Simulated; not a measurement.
# C₄H₇NOS: geometry at several levels, part 2 of 3

Wanted for C₄H₇NOS: geometry at several levels.

Gaussian bases. The steps go on from the part before.

## (3) Relaxation, HF/STO-3G

input.yaml reads:

```yaml
crystal:
  periodic: [false, false, false]
  atoms:
    - { symbol: C, position_ang: [1.27334659, 1.0635525, 1.99342879] }
    - { symbol: C, position_ang: [0.68090687, 0.54414096, 0.72283775] }
    - { symbol: C, position_ang: [-0.35048566, -0.35968956, 0.54845945] }
    - { symbol: "N", position_ang: [-0.68146677, -0.66249826, -0.75067641] }
    - { symbol: C, position_ang: [0.07411745, -0.00899705, -1.59748573] }
    - { symbol: S, position_ang: [1.25721671, 1.03554363, -0.85230386] }
    - { symbol: O, position_ang: [-2.67543886, -2.36337359, 0.35118624] }
    - { symbol: H, position_ang: [2.34581289, 0.79506806, 2.09128169] }
    - { symbol: H, position_ang: [1.2010589, 2.16851329, 2.06631887] }
    - { symbol: H, position_ang: [0.73535255, 0.62938164, 2.85817011] }
    - { symbol: H, position_ang: [-0.91344798, -0.85671903, 1.35217403] }
    - { symbol: H, position_ang: [-0.00075437, -0.08727646, -2.69203133] }
    - { symbol: H, position_ang: [-2.06535117, -1.97710059, -0.3218136] }
    - { symbol: H, position_ang: [-3.38015716, -1.68928555, 0.37691401] }
basis:
  gaussian: { orbitals: STO-3G }
hamiltonian:
  xc: hf
relax:
  f_tol: 0.004
  max_steps: 150
```

On the command line:

```bash
$ dft run input.yaml --threads 4 --pin off --max-ram 10240MiB --backend cpu --events-out ev --progress --plain --runs-dir out
```

The program printed:

```text
Warning: RAYON_NUM_THREADS=4 ignored (pool sized by the plan → 4); use --threads N
The last accepted step is kept in <dir> (removed where the run ends without a failure and the disk answers)
Engine: dft, aarch64-unknown-linux-gnu
Functional definition: HF
  exchange = exact_x
  correlation = 0
678 factors; integrals over basis functions are off by at most 1.4e-5 eV
mean field evaluation 1: about -18347.8155 eV, gradient 3.0e1 eV
mean field evaluation 2: about -18348.0500 eV, gradient 3.0e1 eV
mean field evaluation 4: about -18351.2819 eV, gradient 3.0e0 eV
mean field evaluation 8: about -18351.3325 eV, gradient 6.0e-2 eV
mean field -18351.32998817 eV, -674.3989380871 hartree, gradient 7.1e-6 eV, S^2 0.000000; 0 other end points of the search recorded, 0 dependent functions left out
the calculation of the forces begins
reference -18351.32998817 eV, -674.3989380871 hartree; 31, 31 occupied and 15, 15 virtual orbitals, 678 factors
relax step   1: F+E_penalty+E_count = -18351.32998817 eV  Δ(F+E_penalty+E_count) = +0.000e0 eV  max|allowed force component| = 2.836e0 eV/Å  Δτ_max = 0.0000 Å  (31 SCF iters, accepted)
these checks for a lower state are left out or cut short: starts, cluster_reference, orbital_swaps, neighbouring_geometries, increment
678 factors; integrals over basis functions are off by at most 1.4e-5 eV
mean field evaluation 16: about -18351.2981 eV, gradient 3.7e-4 eV
mean field -18351.53500209 eV, -674.4064722098 hartree, gradient 1.2e-5 eV, S^2 0.000000; 0 other end points of the search recorded, 0 dependent functions left out
the calculation of the forces begins
reference -18351.53500209 eV, -674.4064722098 hartree; 31, 31 occupied and 15, 15 virtual orbitals, 678 factors
relax step   2: F+E_penalty+E_count = -18351.53500209 eV  Δ(F+E_penalty+E_count) = -2.050e-1 eV  max|allowed force component| = 1.047e0 eV/Å  Δτ_max = 0.1941 Å  (34 SCF iters, accepted)
these checks for a lower state are left out or cut short: starts, cluster_reference, orbital_swaps, neighbouring_geometries, increment
678 factors; integrals over basis functions are off by at most 1.5e-5 eV
mean field -18351.57464170 eV, -674.4079289384 hartree, gradient 1.2e-5 eV, S^2 0.000000; 0 other end points of the search recorded, 0 dependent functions left out
the calculation of the forces begins
reference -18351.57464170 eV, -674.4079289384 hartree; 31, 31 occupied and 15, 15 virtual orbitals, 678 factors
relax step   3: F+E_penalty+E_count = -18351.57464170 eV  Δ(F+E_penalty+E_count) = -3.964e-2 eV  max|allowed force component| = 6.177e-1 eV/Å  Δτ_max = 0.1951 Å  (36 SCF iters, accepted)
these checks for a lower state are left out or cut short: starts, cluster_reference, orbital_swaps, neighbouring_geometries, increment
678 factors; integrals over basis functions are off by at most 1.4e-5 eV
mean field evaluation 32: about -18351.3271 eV, gradient 6.5e-4 eV
mean field -18351.56157526 eV, -674.4074487556 hartree, gradient 2.6e-5 eV, S^2 0.000000; 0 other end points of the search recorded, 0 dependent functions left out
the calculation of the forces begins
reference -18351.56157526 eV, -674.4074487556 hartree; 31, 31 occupied and 15, 15 virtual orbitals, 678 factors
relax step   4: F+E_penalty+E_count = -18351.56157526 eV  Δ(F+E_penalty+E_count) = +1.307e-2 eV  max|allowed force component| = 1.234e0 eV/Å  Δτ_max = 0.1920 Å  (33 SCF iters, rejected (line search))
these checks for a lower state are left out or cut short: starts, cluster_reference, orbital_swaps, neighbouring_geometries, increment
678 factors; integrals over basis functions are off by at most 1.5e-5 eV
mean field -18351.58397090 eV, -674.4082717801 hartree, gradient 1.2e-5 eV, S^2 0.000000; 0 other end points of the search recorded, 0 dependent functions left out
the calculation of the forces begins
reference -18351.58397090 eV, -674.4082717801 hartree; 31, 31 occupied and 15, 15 virtual orbitals, 678 factors
relax step   5: F+E_penalty+E_count = -18351.58397090 eV  Δ(F+E_penalty+E_count) = -9.329e-3 eV  max|allowed force component| = 3.841e-1 eV/Å  Δτ_max = 0.0960 Å  (27 SCF iters, accepted)
these checks for a lower state are left out or cut short: starts, cluster_reference, orbital_swaps, neighbouring_geometries, increment
678 factors; integrals over basis functions are off by at most 1.5e-5 eV
mean field -18351.59233022 eV, -674.4085789795 hartree, gradient 1.2e-5 eV, S^2 0.000000; 0 other end points of the search recorded, 0 dependent functions left out
the calculation of the forces begins
reference -18351.59233022 eV, -674.4085789795 hartree; 31, 31 occupied and 15, 15 virtual orbitals, 678 factors
relax step   6: F+E_penalty+E_count = -18351.59233022 eV  Δ(F+E_penalty+E_count) = -8.359e-3 eV  max|allowed force component| = 2.951e-1 eV/Å  Δτ_max = 0.0976 Å  (27 SCF iters, accepted)
these checks for a lower state are left out or cut short: starts, cluster_reference, orbital_swaps, neighbouring_geometries, increment
678 factors; integrals over basis functions are off by at most 1.4e-5 eV
mean field -18351.59759446 eV, -674.4087724369 hartree, gradient 1.2e-5 eV, S^2 0.000000; 0 other end points of the search recorded, 0 dependent functions left out
the calculation of the forces begins
reference -18351.59759446 eV, -674.4087724369 hartree; 31, 31 occupied and 15, 15 virtual orbitals, 678 factors
relax step   7: F+E_penalty+E_count = -18351.59759446 eV  Δ(F+E_penalty+E_count) = -5.264e-3 eV  max|allowed force component| = 5.303e-1 eV/Å  Δτ_max = 0.1463 Å  (36 SCF iters, accepted)
these checks for a lower state are left out or cut short: starts, cluster_reference, orbital_swaps, neighbouring_geometries, increment
678 factors; integrals over basis functions are off by at most 1.5e-5 eV
mean field evaluation 64: about -18351.6048 eV, gradient 3.8e-4 eV
mean field -18351.60483144 eV, -674.4090383908 hartree, gradient 1.3e-5 eV, S^2 0.000000; 0 other end points of the search recorded, 0 dependent functions left out
the calculation of the forces begins
reference -18351.60483144 eV, -674.4090383908 hartree; 31, 31 occupied and 15, 15 virtual orbitals, 678 factors
relax step   8: F+E_penalty+E_count = -18351.60483144 eV  Δ(F+E_penalty+E_count) = -7.237e-3 eV  max|allowed force component| = 4.342e-1 eV/Å  Δτ_max = 0.1009 Å  (27 SCF iters, accepted)
these checks for a lower state are left out or cut short: starts, cluster_reference, orbital_swaps, neighbouring_geometries, increment
678 factors; integrals over basis functions are off by at most 2.8e-5 eV
mean field -18351.61116550 eV, -674.4092711634 hartree, gradient 1.5e-5 eV, S^2 0.000000; 0 other end points of the search recorded, 0 dependent functions left out
the calculation of the forces begins
reference -18351.61116550 eV, -674.4092711634 hartree; 31, 31 occupied and 15, 15 virtual orbitals, 678 factors
relax step   9: F+E_penalty+E_count = -18351.61116550 eV  Δ(F+E_penalty+E_count) = -6.334e-3 eV  max|allowed force component| = 3.575e-1 eV/Å  Δτ_max = 0.1193 Å  (27 SCF iters, accepted)
these checks for a lower state are left out or cut short: starts, cluster_reference, orbital_swaps, neighbouring_geometries, increment
678 factors; integrals over basis functions are off by at most 3.6e-5 eV
mean field -18351.59099248 eV, -674.4085298185 hartree, gradient 1.3e-5 eV, S^2 0.000000; 0 other end points of the search recorded, 0 dependent functions left out
the calculation of the forces begins
reference -18351.59099248 eV, -674.4085298185 hartree; 31, 31 occupied and 15, 15 virtual orbitals, 678 factors
relax step  10: F+E_penalty+E_count = -18351.59099248 eV  Δ(F+E_penalty+E_count) = +2.017e-2 eV  max|allowed force component| = 1.140e0 eV/Å  Δτ_max = 0.1909 Å  (34 SCF iters, rejected (line search))
these checks for a lower state are left out or cut short: starts, cluster_reference, orbital_swaps, neighbouring_geometries, increment
678 factors; integrals over basis functions are off by at most 3.3e-5 eV
mean field -18351.61015959 eV, -674.4092341967 hartree, gradient 1.8e-5 eV, S^2 0.000000; 0 other end points of the search recorded, 0 dependent functions left out
the calculation of the forces begins
reference -18351.61015959 eV, -674.4092341967 hartree; 31, 31 occupied and 15, 15 virtual orbitals, 678 factors
relax step  11: F+E_penalty+E_count = -18351.61015959 eV  Δ(F+E_penalty+E_count) = +1.006e-3 eV  max|allowed force component| = 2.525e-1 eV/Å  Δτ_max = 0.0715 Å  (27 SCF iters, rejected (line search))
these checks for a lower state are left out or cut short: starts, cluster_reference, orbital_swaps, neighbouring_geometries, increment
678 factors; integrals over basis functions are off by at most 2.7e-5 eV
mean field -18351.61331748 eV, -674.4093502472 hartree, gradient 1.2e-5 eV, S^2 0.000000; 0 other end points of the search recorded, 0 dependent functions left out
the calculation of the forces begins
reference -18351.61331748 eV, -674.4093502472 hartree; 31, 31 occupied and 15, 15 virtual orbitals, 678 factors
relax step  12: F+E_penalty+E_count = -18351.61331748 eV  Δ(F+E_penalty+E_count) = -2.152e-3 eV  max|allowed force component| = 1.795e-1 eV/Å  Δτ_max = 0.0351 Å  (27 SCF iters, accepted)
these checks for a lower state are left out or cut short: starts, cluster_reference, orbital_swaps, neighbouring_geometries, increment
679 factors; integrals over basis functions are off by at most 1.4e-5 eV
mean field evaluation 96: about -18351.3318 eV, gradient 2.9e0 eV
mean field -18351.61558817 eV, -674.4094336934 hartree, gradient 1.5e-5 eV, S^2 0.000000; 0 other end points of the search recorded, 0 dependent functions left out
the calculation of the forces begins
reference -18351.61558817 eV, -674.4094336934 hartree; 31, 31 occupied and 15, 15 virtual orbitals, 679 factors
relax step  13: F+E_penalty+E_count = -18351.61558817 eV  Δ(F+E_penalty+E_count) = -2.271e-3 eV  max|allowed force component| = 1.644e-1 eV/Å  Δτ_max = 0.0974 Å  (27 SCF iters, accepted)
these checks for a lower state are left out or cut short: starts, cluster_reference, orbital_swaps, neighbouring_geometries, increment
679 factors; integrals over basis functions are off by at most 1.3e-5 eV
mean field -18351.61625886 eV, -674.4094583407 hartree, gradient 1.3e-5 eV, S^2 0.000000; 0 other end points of the search recorded, 0 dependent functions left out
the calculation of the forces begins
reference -18351.61625886 eV, -674.4094583407 hartree; 31, 31 occupied and 15, 15 virtual orbitals, 679 factors
relax step  14: F+E_penalty+E_count = -18351.61625886 eV  Δ(F+E_penalty+E_count) = -6.707e-4 eV  max|allowed force component| = 1.920e-1 eV/Å  Δτ_max = 0.0638 Å  (28 SCF iters, accepted)
these checks for a lower state are left out or cut short: starts, cluster_reference, orbital_swaps, neighbouring_geometries, increment
679 factors; integrals over basis functions are off by at most 1.3e-5 eV
mean field -18351.61681536 eV, -674.4094787918 hartree, gradient 1.3e-5 eV, S^2 0.000000; 0 other end points of the search recorded, 0 dependent functions left out
the calculation of the forces begins
reference -18351.61681536 eV, -674.4094787918 hartree; 31, 31 occupied and 15, 15 virtual orbitals, 679 factors
relax step  15: F+E_penalty+E_count = -18351.61681536 eV  Δ(F+E_penalty+E_count) = -5.565e-4 eV  max|allowed force component| = 1.537e-1 eV/Å  Δτ_max = 0.0221 Å  (28 SCF iters, accepted)
these checks for a lower state are left out or cut short: starts, cluster_reference, orbital_swaps, neighbouring_geometries, increment
679 factors; integrals over basis functions are off by at most 1.3e-5 eV
mean field -18351.61731537 eV, -674.4094971667 hartree, gradient 1.3e-5 eV, S^2 0.000000; 0 other end points of the search recorded, 0 dependent functions left out
the calculation of the forces begins
reference -18351.61731537 eV, -674.4094971667 hartree; 31, 31 occupied and 15, 15 virtual orbitals, 679 factors
relax step  16: F+E_penalty+E_count = -18351.61731537 eV  Δ(F+E_penalty+E_count) = -5.000e-4 eV  max|allowed force component| = 9.474e-2 eV/Å  Δτ_max = 0.0488 Å  (28 SCF iters, accepted)
these checks for a lower state are left out or cut short: starts, cluster_reference, orbital_swaps, neighbouring_geometries, increment
679 factors; integrals over basis functions are off by at most 1.3e-5 eV
mean field evaluation 128: about -18351.6174 eV, gradient 3.7e-4 eV
mean field -18351.61743818 eV, -674.4095016801 hartree, gradient 1.3e-5 eV, S^2 0.000000; 0 other end points of the search recorded, 0 dependent functions left out
the calculation of the forces begins
reference -18351.61743818 eV, -674.4095016801 hartree; 31, 31 occupied and 15, 15 virtual orbitals, 679 factors
relax step  17: F+E_penalty+E_count = -18351.61743818 eV  Δ(F+E_penalty+E_count) = -1.228e-4 eV  max|allowed force component| = 3.878e-2 eV/Å  Δτ_max = 0.0241 Å  (29 SCF iters, accepted)
these checks for a lower state are left out or cut short: starts, cluster_reference, orbital_swaps, neighbouring_geometries, increment
679 factors; integrals over basis functions are off by at most 1.3e-5 eV
mean field -18351.61745003 eV, -674.4095021154 hartree, gradient 1.3e-5 eV, S^2 0.000000; 0 other end points of the search recorded, 0 dependent functions left out
the calculation of the forces begins
reference -18351.61745003 eV, -674.4095021154 hartree; 31, 31 occupied and 15, 15 virtual orbitals, 679 factors
relax step  18: F+E_penalty+E_count = -18351.61745003 eV  Δ(F+E_penalty+E_count) = -1.184e-5 eV  max|allowed force component| = 1.836e-2 eV/Å  Δτ_max = 0.0126 Å  (29 SCF iters, accepted)
these checks for a lower state are left out or cut short: starts, cluster_reference, orbital_swaps, neighbouring_geometries, increment
679 factors; integrals over basis functions are off by at most 1.3e-5 eV
mean field -18351.61749026 eV, -674.4095035938 hartree, gradient 1.3e-5 eV, S^2 0.000000; 0 other end points of the search recorded, 0 dependent functions left out
the calculation of the forces begins
reference -18351.61749026 eV, -674.4095035938 hartree; 31, 31 occupied and 15, 15 virtual orbitals, 679 factors
relax step  19: F+E_penalty+E_count = -18351.61749026 eV  Δ(F+E_penalty+E_count) = -4.023e-5 eV  max|allowed force component| = 4.597e-3 eV/Å  Δτ_max = 0.0051 Å  (29 SCF iters, accepted)
these checks for a lower state are left out or cut short: starts, cluster_reference, orbital_swaps, neighbouring_geometries, increment
679 factors; integrals over basis functions are off by at most 1.3e-5 eV
mean field -18351.61749265 eV, -674.4095036816 hartree, gradient 1.3e-5 eV, S^2 0.000000; 0 other end points of the search recorded, 0 dependent functions left out
the calculation of the forces begins
reference -18351.61749265 eV, -674.4095036816 hartree; 31, 31 occupied and 15, 15 virtual orbitals, 679 factors
relax step  20: F+E_penalty+E_count = -18351.61749265 eV  Δ(F+E_penalty+E_count) = -2.391e-6 eV  max|allowed force component| = 1.840e-3 eV/Å  Δτ_max = 0.0014 Å  (30 SCF iters, accepted)
679 factors; integrals over basis functions are off by at most 1.3e-5 eV
mean field evaluation 160: about -18348.2522 eV, gradient 3.1e1 eV
mean field -18351.61749265 eV, -674.4095036816 hartree, gradient 1.3e-5 eV, S^2 0.000000; 1 other end points of the search recorded, 0 dependent functions left out
the calculation of the forces begins
reference -18351.61749265 eV, -674.4095036816 hartree; 31, 31 occupied and 15, 15 virtual orbitals, 679 factors
Total energy: -18351.61749265 eV, -674.4095036816 hartree
Atom 0 at     1.562307     1.236534     1.976976 Å, force    -0.000314     0.000146     0.000113 eV/Å
Atom 1 at     0.772257     0.610736     0.843612 Å, force    -0.000281    -0.000125    -0.000560 eV/Å
Atom 2 at    -0.274732    -0.214074     0.939285 Å, force    -0.000510    -0.000509    -0.001732 eV/Å
Atom 3 at    -0.833064    -0.657630    -0.297296 Å, force     0.001210     0.000878    -0.000645 eV/Å
Atom 4 at    -0.155422    -0.127557    -1.271264 Å, force     0.000578     0.000618     0.000641 eV/Å
Atom 5 at     1.158087     0.909182    -0.826939 Å, force    -0.001670    -0.001400     0.001840 eV/Å
Atom 6 at    -2.976917    -2.672118    -0.667068 Å, force     0.000674     0.001465     0.000609 eV/Å
Atom 7 at     2.608695     0.940597     1.933907 Å, force    -0.000153    -0.000156    -0.000364 eV/Å
Atom 8 at     1.520059     2.322992     1.929814 Å, force    -0.000052    -0.000290    -0.000189 eV/Å
Atom 9 at     1.155486     0.918840     2.932211 Å, force     0.000005     0.000019    -0.000183 eV/Å
Atom 10 at    -0.720205    -0.563804     1.860677 Å, force     0.001200     0.000791     0.000658 eV/Å
Atom 11 at    -0.391948    -0.319502    -2.312394 Å, force    -0.000006     0.000023     0.000327 eV/Å
Atom 12 at    -2.211771    -2.056043    -0.553442 Å, force    -0.001690    -0.001126     0.000098 eV/Å
Atom 13 at    -3.712122    -2.096893    -0.341619 Å, force     0.001008    -0.000334    -0.000611 eV/Å
Dipole moment:     0.524543     0.722199     0.189427 e Å
```

It took 9.3 s on 4 threads of Arm Neoverse V2, shared host; peak memory 0.14 GiB.

Step by step:

```csv
step,energy from step 1 (eV),largest force component (eV/Å)
1,0.0000,2.8359
2,-0.2050,1.0467
3,-0.2447,0.6177
4,-0.2316,1.2341
5,-0.2540,0.3841
6,-0.2623,0.2951
7,-0.2676,0.5303
8,-0.2748,0.4342
9,-0.2812,0.3575
10,-0.2610,1.1399
11,-0.2802,0.2525
12,-0.2833,0.1795
13,-0.2856,0.1644
14,-0.2863,0.1920
15,-0.2868,0.1537
16,-0.2873,0.0947
17,-0.2874,0.0388
18,-0.2875,0.0184
19,-0.2875,0.0046
20,-0.2875,0.0018
```

Step 1 is the start. Steps 4, 10, 11 were tried and not accepted.

Before: Bond lengths: C1–C2 1.495 Å, C2–C3 1.382 Å, C3–N4 1.374 Å, N4–C5 1.310 Å, C2–S6 1.748 Å, C5–S6 1.745 Å, C1–H8 1.110 Å, C1–H9 1.110 Å, C1–H10 1.107 Å, C3–H11 1.100 Å, C5–H12 1.100 Å, O7–H13 0.987 Å, O7–H14 0.976 Å. Angles (14 of 18 angles, heavy atoms first): C1–C2–C3 129.0°, C1–C2–S6 122.5°, C3–C2–S6 108.4°, C2–C3–N4 116.3°, C3–N4–C5 111.2°, N4–C5–S6 114.4°, C2–S6–C5 89.6°, C2–C1–H8 111.9°, C2–C1–H9 112.1°, C2–C1–H10 109.6°, C2–C3–H11 125.8°, N4–C3–H11 117.9°, N4–C5–H12 124.7°, S6–C5–H12 120.9°.

After: Bond lengths: C1–C2 1.517 Å, C2–C3 1.336 Å, C3–N4 1.427 Å, N4–C5 1.300 Å, C2–S6 1.740 Å, C5–S6 1.731 Å, C1–H8 1.088 Å, C1–H9 1.088 Å, C1–H10 1.086 Å, C3–H11 1.082 Å, C5–H12 1.085 Å, O7–H13 0.989 Å, O7–H14 0.989 Å. Angles (14 of 18 angles, heavy atoms first): C1–C2–C3 127.5°, C1–C2–S6 122.1°, C3–C2–S6 110.4°, C2–C3–N4 115.9°, C3–N4–C5 108.6°, N4–C5–S6 116.6°, C2–S6–C5 88.6°, C2–C1–H8 111.0°, C2–C1–H9 111.1°, C2–C1–H10 110.0°, C2–C3–H11 125.7°, N4–C3–H11 118.5°, N4–C5–H12 122.2°, S6–C5–H12 121.2°.

(Part 2 of 3 ends here.)
